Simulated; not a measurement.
**ZnO₂ with one O vacancy: a line through an energy map**

How does the energy of ZnO₂ with one O vacancy (11 atoms in the cell) vary with path of O11 from its site (0) to the vacancy (1), 1.494 Å, at shift of O11 across the path, along [2 1 -1] = 0.125 Å?

Computed with an electronic-structure code (DFT PBE, scalar-relativistic, plane waves, PAW, unless a step's input says otherwise).

20 further runs of the same task are left out: 20 set aside as unsound or not needed.

### Step 1. The system as given

Symmetry: Pa-3, No. 205, cubic system. Conventional cell: a = 4.949 Å, b = 4.949 Å, c = 4.949 Å, α = 90.00°, β = 90.00°, γ = 90.00°. Around Zn (site symmetry -3) lie 6 O at 2.13 Å. O (site symmetry 3) has 1 O at 1.49 Å and 3 Zn at 2.13 Å as nearest neighbours.

Structure file:

```cif
data_structure
_symmetry_space_group_name_H-M 'Pa-3'
_symmetry_Int_Tables_number 205
_cell_length_a 4.9489
_cell_length_b 4.9489
_cell_length_c 4.9489
_cell_angle_alpha 90.000
_cell_angle_beta 90.000
_cell_angle_gamma 90.000
_cell_volume 121.21
loop_
_atom_site_label
_atom_site_type_symbol
_atom_site_symmetry_multiplicity
_atom_site_Wyckoff_symbol
_atom_site_fract_x
_atom_site_fract_y
_atom_site_fract_z
_atom_site_occupancy
Zn1 Zn 4 a 0.00000 0.50000 0.50000 1
O1 O 8 c 0.41284 0.08716 0.91284 1
```

It goes back to an entry of the Materials Project, which need not be the stable form.

This cell was relaxed beforehand with the same method: volume 10.10 Å³/atom, gap on the mesh 2.21 eV.

### Step 2. The scan

Atoms count from 1 in the order of the input.

An atom moved over a plane that holds its own site and a neighbouring vacancy.

First coordinate, path of O11 from its site (0) to the vacancy (1), 1.494 Å: 11 values from −0.125 to 1.125. Second coordinate, shift of O11 across the path, along [2 1 -1]: 9 values from −0.500 Å.

Nothing else is relaxed (all other atoms held at the sites of the perfect crystal). Points are written as (first, second).

### Step 3. The run at (−0.125, 0.125 Å)

File input.yaml:

```yaml
crystal:
  lattice:
    - [4.948933849, 0.0, 0.0]
    - [0.0, 4.948933849, 0.0]
    - [0.0, 0.0, 4.948933849]
  atoms:
    - { symbol: Zn, position: [0.0, 0.5, 0.5] }
    - { symbol: Zn, position: [0.5, 0.5, 0.0] }
    - { symbol: Zn, position: [0.5, 0.0, 0.5] }
    - { symbol: Zn, position: [0.0, 0.0, 0.0] }
    - { symbol: O, position: [0.0871646303, 0.9128353697, 0.4128353697] }
    - { symbol: O, position: [0.9128353697, 0.4128353697, 0.0871646303] }
    - { symbol: O, position: [0.5871646303, 0.5871646303, 0.5871646303] }
    - { symbol: O, position: [0.4128353697, 0.4128353697, 0.4128353697] }
    - { symbol: O, position: [0.0871646303, 0.5871646303, 0.9128353697] }
    - { symbol: O, position: [0.9128353697, 0.0871646303, 0.5871646303] }
    - { symbol: O, position: [0.6295788303, 0.9013557333, 0.0986442667] }
basis:
  ecutwfc: 420
kpoints:
  mp_grid: { grid: [4, 4, 4] }
hamiltonian:
  xc: pbe
scf:
  occupations: { method: gaussian, width: 0.05 }
output:
  forces: true
  stress: true
  eigenvalues: true
```

Started as:

```sh
> dft run input.yaml --threads 4 --pin off --max-ram 8192MiB --backend cpu --events-out ev --progress --plain --runs-dir out
```

Standard output (excerpt; [...] marks lines left out):

```text
Warning: RAYON_NUM_THREADS=4 ignored (pool sized by the plan → 4); use --threads N
[...]
Pseudopotentials: kind: paw
Pseudopotential: Zn, paw, valence charge 12, recommended cutoff 420 eV (normal), Zn.paw
Pseudopotential: O, paw, valence charge 6, recommended cutoff 420 eV (normal), O.paw
Functional definition: PBE
[...]
Crystal: 11 atoms, lattice volume = 121.209 Å³
Basis set: ecut = 420 eV, 2373 PW (Γ), exchange–correlation on 72×72×72 points (8 copies of the dense FFT grid, shifted against one another)
Bands: 56, of which v1, the nominal top of the filled ones, is band 45 counted from 1 (44 counted from 0)
Symmetry: 1 space group operations
Space group: P1 (ITA 1), of the structure as read, at distance tolerance 4.9e-5 Å
k-points: 36 of 64 (time reversal used)
[...]
SCF iter   1: F=—  HF=-17238.167462 eV  |F-HF|=—  |Δ(HF+E_count)|=         —  Δρ=4.72e-3  dr2=1.87e-2  ethr=1.77e-3  ⟨swp⟩=6.1  Hψ=7455  notcnv=0  defer=17
[...]
SCF iter   9: F=-17238.168498 eV  HF=-17238.168498 eV  |F-HF|=3.85e-9  |Δ(HF+E_count)|=   1.38e-7  Δρ=2.95e-6  dr2=1.42e-8  ethr=1.11e-10  ⟨swp⟩=5.7  Hψ=7084  notcnv=0
[...]
SCF converged after 9 iterations
Free energy (F): -17238.168498 eV
[...]
E sigma→0 (E₀):  -17238.168498 eV
Fermi energy:    7.917258 eV
[...]
--- Forces (eV/Å), atoms counted from 1 ---
  atom   1  Zn    -0.15549359     0.12785459    -0.14285396
  atom   2  Zn     0.62259885     1.44699698     0.47518753
  atom   3  Zn     0.59739095    -0.51244848    -1.45283753
  atom   4  Zn    -1.02003208    -0.31046405     0.33058740
  atom   5  O      0.71213380     0.17668565     0.33996135
  atom   6  O      0.33376773    -0.43441028    -0.18560719
  atom   7  O     -0.21919167    -0.21065621     0.47323731
  atom   8  O     -0.09142888    -0.45230010     0.11334594
[...]
--- Stress (GPa, compression-positive) ---
       -2.434641       0.739310      -0.688429
        0.739312      -3.516037       0.590246
       -0.688428       0.590247      -3.603763
  P = ⅓ Tr σ = -3.1848 GPa (-31.848 kbar)
--- Band table (eV; the first three rows and the last of 36) ---
[...]
```

Run time: 4.9 s. Hardware: 4 threads of Intel Xeon 6975P-C (Granite Rapids), shared host; peak memory 0.57 GiB.

### Step 4. The run at (0.000, 0.125 Å)

input.yaml, as its differences from that of step 3:

```diff
@@ -16,3 +16,3 @@
     - { symbol: O, position: [0.9128353697, 0.0871646303, 0.5871646303] }
-    - { symbol: O, position: [0.6295788303, 0.9013557333, 0.0986442667] }
+    - { symbol: O, position: [0.6077876727, 0.9231468909, 0.0768531091] }
 basis:
```

Started as:

```sh
> dft run input.yaml --threads 4 --pin off --max-ram 8192MiB --backend cpu --events-out ev --progress --plain --runs-dir out
```

Standard output (excerpt; [...] marks lines left out):

```text
Warning: RAYON_NUM_THREADS=4 ignored (pool sized by the plan → 4); use --threads N
[...]
Pseudopotentials: kind: paw
Pseudopotential: Zn, paw, valence charge 12, recommended cutoff 420 eV (normal), Zn.paw
Pseudopotential: O, paw, valence charge 6, recommended cutoff 420 eV (normal), O.paw
Functional definition: PBE
[...]
Crystal: 11 atoms, lattice volume = 121.209 Å³
Basis set: ecut = 420 eV, 2373 PW (Γ), exchange–correlation on 72×72×72 points (8 copies of the dense FFT grid, shifted against one another)
Bands: 56, of which v1, the nominal top of the filled ones, is band 45 counted from 1 (44 counted from 0)
Symmetry: 1 space group operations
Space group: P1 (ITA 1), of the structure as read, at distance tolerance 4.9e-5 Å
k-points: 36 of 64 (time reversal used)
[...]
SCF iter   9: F=-17238.358224 eV  HF=-17238.358224 eV  |F-HF|=4.27e-9  |Δ(HF+E_count)|=   1.07e-7  Δρ=2.37e-6  dr2=8.91e-9  ethr=1.11e-10  ⟨swp⟩=8.5  Hψ=7230  notcnv=0
[...]
SCF converged after 9 iterations
Free energy (F): -17238.358224 eV
[...]
E sigma→0 (E₀):  -17238.358224 eV
Fermi energy:    7.952213 eV
[...]
--- Forces (eV/Å), atoms counted from 1 ---
  atom   1  Zn    -0.12320954     0.09126147    -0.10978454
  atom   2  Zn     0.56367996     1.31576880     0.41956215
  atom   3  Zn     0.55093520    -0.44047615    -1.32164729
  atom   4  Zn    -1.16879996    -0.35889164     0.36565593
  atom   5  O      0.52980834     0.14976007     0.16858793
  atom   6  O      0.21734795    -0.25641248    -0.15192741
  atom   7  O     -0.19092849    -0.09847971     0.32983408
  atom   8  O     -0.07694614    -0.40843294     0.08501967
[...]
--- Stress (GPa, compression-positive) ---
       -3.662917       1.153296      -1.110715
        1.153296      -4.485133       1.181170
       -1.110715       1.181170      -4.561688
  P = ⅓ Tr σ = -4.2366 GPa (-42.366 kbar)
--- Band table (eV; the first three rows and the last of 36) ---
[...]
```

Wall time 5 s (4 threads of Intel Xeon 6975P-C (Granite Rapids), shared host); peak memory 0.57 GiB.

### Step 5. Grid point (0.125, 0.125 Å)

input.yaml, as its differences from that of step 4:

```diff
@@ -16,3 +16,3 @@
     - { symbol: O, position: [0.9128353697, 0.0871646303, 0.5871646303] }
-    - { symbol: O, position: [0.6077876727, 0.9231468909, 0.0768531091] }
+    - { symbol: O, position: [0.5859965151, 0.9449380485, 0.0550619515] }
 basis:
```

Started as:

```sh
> dft run input.yaml --threads 4 --pin off --max-ram 8192MiB --backend cpu --events-out ev --progress --plain --runs-dir out
```

Standard output (excerpt; [...] marks lines left out):

```text
Warning: RAYON_NUM_THREADS=4 ignored (pool sized by the plan → 4); use --threads N
[...]
Pseudopotentials: kind: paw
Pseudopotential: Zn, paw, valence charge 12, recommended cutoff 420 eV (normal), Zn.paw
Pseudopotential: O, paw, valence charge 6, recommended cutoff 420 eV (normal), O.paw
Functional definition: PBE
[...]
Crystal: 11 atoms, lattice volume = 121.209 Å³
Basis set: ecut = 420 eV, 2373 PW (Γ), exchange–correlation on 72×72×72 points (8 copies of the dense FFT grid, shifted against one another)
Bands: 56, of which v1, the nominal top of the filled ones, is band 45 counted from 1 (44 counted from 0)
Symmetry: 1 space group operations
Space group: P1 (ITA 1), of the structure as read, at distance tolerance 4.9e-5 Å
k-points: 36 of 64 (time reversal used)
[...]
SCF iter   9: F=-17238.449285 eV  HF=-17238.449285 eV  |F-HF|=3.89e-9  |Δ(HF+E_count)|=   5.37e-8  Δρ=2.19e-6  dr2=7.98e-9  ethr=1.11e-10  ⟨swp⟩=7.4  Hψ=7003  notcnv=0
[...]
SCF converged after 9 iterations
Free energy (F): -17238.449285 eV
[...]
E sigma→0 (E₀):  -17238.449285 eV
Fermi energy:    7.990915 eV
[...]
--- Forces (eV/Å), atoms counted from 1 ---
  atom   1  Zn    -0.09410940     0.05891227    -0.08008026
  atom   2  Zn     0.47335639     1.08960542     0.33243044
  atom   3  Zn     0.46949988    -0.34162194    -1.09498073
  atom   4  Zn    -1.21616377    -0.33571037     0.33311629
  atom   5  O      0.39266114     0.12805782     0.01919783
  atom   6  O      0.11760155    -0.12367237    -0.12208754
  atom   7  O     -0.16419225     0.00303680     0.21657612
  atom   8  O     -0.05792083    -0.36290959     0.05526926
[...]
--- Stress (GPa, compression-positive) ---
       -4.752046       1.739321      -1.701782
        1.739321      -5.266539       1.846610
       -1.701781       1.846611      -5.327823
  P = ⅓ Tr σ = -5.1155 GPa (-51.155 kbar)
--- Band table (eV; the first three rows and the last of 36) ---
[...]
```

Run time: 4 s. Hardware: 4 threads of Intel Xeon 6975P-C (Granite Rapids), shared host; peak memory 0.56 GiB.

### Step 6. Point (0.250, 0.125 Å)

input.yaml, as its differences from that of step 5:

```diff
@@ -16,3 +16,3 @@
     - { symbol: O, position: [0.9128353697, 0.0871646303, 0.5871646303] }
-    - { symbol: O, position: [0.5859965151, 0.9449380485, 0.0550619515] }
+    - { symbol: O, position: [0.5642053576, 0.9667292061, 0.0332707939] }
 basis:
```

Started as:

```sh
> dft run input.yaml --threads 4 --pin off --max-ram 8192MiB --backend cpu --events-out ev --progress --plain --runs-dir out
```

Standard output (excerpt; [...] marks lines left out):

```text
Warning: RAYON_NUM_THREADS=4 ignored (pool sized by the plan → 4); use --threads N
[...]
Pseudopotentials: kind: paw
Pseudopotential: Zn, paw, valence charge 12, recommended cutoff 420 eV (normal), Zn.paw
Pseudopotential: O, paw, valence charge 6, recommended cutoff 420 eV (normal), O.paw
Functional definition: PBE
[...]
Crystal: 11 atoms, lattice volume = 121.209 Å³
Basis set: ecut = 420 eV, 2373 PW (Γ), exchange–correlation on 72×72×72 points (8 copies of the dense FFT grid, shifted against one another)
Bands: 56, of which v1, the nominal top of the filled ones, is band 45 counted from 1 (44 counted from 0)
Symmetry: 1 space group operations
Space group: P1 (ITA 1), of the structure as read, at distance tolerance 4.9e-5 Å
k-points: 36 of 64 (time reversal used)
[...]
SCF iter   8: F=-17238.469591 eV  HF=-17238.469591 eV  |F-HF|=1.54e-8  |Δ(HF+E_count)|=   2.84e-7  Δρ=8.06e-6  dr2=7.66e-8  ethr=1.11e-10  ⟨swp⟩=5.4  Hψ=8433  notcnv=0
[...]
SCF converged after 8 iterations
Free energy (F): -17238.469591 eV
[...]
E sigma→0 (E₀):  -17238.469591 eV
Fermi energy:    8.026431 eV
[...]
--- Forces (eV/Å), atoms counted from 1 ---
  atom   1  Zn    -0.06742417     0.03005456    -0.05297557
  atom   2  Zn     0.35658763     0.74903350     0.21792722
  atom   3  Zn     0.35709649    -0.22069961    -0.75376387
  atom   4  Zn    -1.09788737    -0.25065561     0.24345508
  atom   5  O      0.28995641     0.10510925    -0.11207450
  atom   6  O      0.03208568    -0.02592441    -0.09153963
  atom   7  O     -0.13506905     0.09464421     0.12631561
  atom   8  O     -0.03291828    -0.31541022     0.02444724
[...]
--- Stress (GPa, compression-positive) ---
       -5.582441       2.387907      -2.360955
        2.387910      -5.849635       2.485237
       -2.360952       2.485239      -5.889480
  P = ⅓ Tr σ = -5.7739 GPa (-57.739 kbar)
--- Band table (eV; the first three rows and the last of 36) ---
[...]
```

Wall time 4.7 s (4 threads of Intel Xeon 6975P-C (Granite Rapids), shared host); peak memory 0.57 GiB.

### Step 7. Grid point (0.375, 0.125 Å)

input.yaml, as its differences from that of step 6:

```diff
@@ -16,3 +16,3 @@
     - { symbol: O, position: [0.9128353697, 0.0871646303, 0.5871646303] }
-    - { symbol: O, position: [0.5642053576, 0.9667292061, 0.0332707939] }
+    - { symbol: O, position: [0.5424142, 0.9885203636, 0.0114796364] }
 basis:
```

Started as:

```sh
> dft run input.yaml --threads 4 --pin off --max-ram 8192MiB --backend cpu --events-out ev --progress --plain --runs-dir out
```

Standard output (excerpt; [...] marks lines left out):

```text
Warning: RAYON_NUM_THREADS=4 ignored (pool sized by the plan → 4); use --threads N
[...]
Pseudopotentials: kind: paw
Pseudopotential: Zn, paw, valence charge 12, recommended cutoff 420 eV (normal), Zn.paw
Pseudopotential: O, paw, valence charge 6, recommended cutoff 420 eV (normal), O.paw
Functional definition: PBE
[...]
Crystal: 11 atoms, lattice volume = 121.209 Å³
Basis set: ecut = 420 eV, 2373 PW (Γ), exchange–correlation on 72×72×72 points (8 copies of the dense FFT grid, shifted against one another)
Bands: 56, of which v1, the nominal top of the filled ones, is band 45 counted from 1 (44 counted from 0)
Symmetry: 1 space group operations
Space group: P1 (ITA 1), of the structure as read, at distance tolerance 4.9e-5 Å
k-points: 36 of 64 (time reversal used)
[...]
SCF iter   8: F=-17238.457778 eV  HF=-17238.457778 eV  |F-HF|=2.60e-8  |Δ(HF+E_count)|=   1.52e-7  Δρ=7.05e-6  dr2=5.24e-8  ethr=1.11e-10  ⟨swp⟩=6.1  Hψ=7261  notcnv=0
[...]
SCF converged after 8 iterations
Free energy (F): -17238.457778 eV
[...]
E sigma→0 (E₀):  -17238.457778 eV
Fermi energy:    8.051214 eV
[...]
--- Forces (eV/Å), atoms counted from 1 ---
  atom   1  Zn    -0.04235396     0.00377575    -0.02764921
  atom   2  Zn     0.22261235     0.30533477     0.08405311
  atom   3  Zn     0.22321957    -0.08544345    -0.30967152
  atom   4  Zn    -0.80189063    -0.12539381     0.11803278
  atom   5  O      0.21300571     0.07770327    -0.22503421
  atom   6  O     -0.03878692     0.04409601    -0.05800440
  atom   7  O     -0.10176000     0.17473715     0.05378548
  atom   8  O     -0.00228834    -0.26350692    -0.00828428
[...]
--- Stress (GPa, compression-positive) ---
       -6.096331       2.915129      -2.907962
        2.915131      -6.226061       2.942646
       -2.907959       2.942648      -6.239386
  P = ⅓ Tr σ = -6.1873 GPa (-61.873 kbar)
--- Band table (eV; the first three rows and the last of 36) ---
[...]
```

Wall time 4 s (4 threads of Intel Xeon 6975P-C (Granite Rapids), shared host); peak memory 0.56 GiB.

### Step 8. Results

| path of O11 from its site (0) to the vacancy (1), 1.494 Å | step | energy (eV) | slope (eV per unit fraction) | pressure (GPa) | band gap on the k-mesh (eV) | largest force on an atom (eV/Å) |
| --- | --- | --- | --- | --- | --- | --- |
| −0.125 | 3 | 0.30 | −1.96 | −3.19 | 1.29 | 1.78 |
| 0.000 | 4 | 0.11 | −1.10 | −4.24 | 1.40 | 1.50 |
| 0.125 | 5 | 0.024 | −0.40 | −5.12 | 1.50 | 1.30 |
| 0.250 | 6 | 0.0035 | 0.02 | −5.77 | 1.57 | 1.15 |
| 0.375 | 7 | 0.015 | 0.12 | −6.19 | 1.63 | 0.82 |
| 0.500 | – | 0.024 | −0.01 | −6.33 | 1.65 | 0.37 |
| 0.625 | – | 0.014 | −0.13 | −6.20 | 1.63 | 0.69 |
| 0.750 | – | 0.00 | −0.04 | −5.79 | 1.58 | 1.09 |
| 0.875 | – | 0.018 | 0.37 | −5.14 | 1.50 | 1.35 |
| 1.000 | – | 0.11 | 1.06 | −4.28 | 1.41 | 1.45 |
| 1.125 | – | 0.29 | 1.93 | −3.24 | 1.30 | 1.65 |

Energies count from the lowest point of the line. Rows without a step come from runs not printed here or follow by symmetry. Slopes come from the forces (and the stress, where the cell changes), not from differences of energies.

What this shows: The lowest point of the line is at 0.750. The line crosses 2 dips; the next, at 0.250, lies 0.0035 eV higher. Energies and slopes round the minimum, fitted together, put the minimum at 0.7675, with a curvature of about 2.4 eV per (unit fraction)². The highest point computed, at −0.125, lies 0.30 eV above the lowest. This is one cut through a surface in two coordinates; the map's lowest point lies off it.

The gaps are Kohn-Sham values of a semilocal functional, not quasiparticle or optical gaps. Such gaps usually fall short of the measured ones.
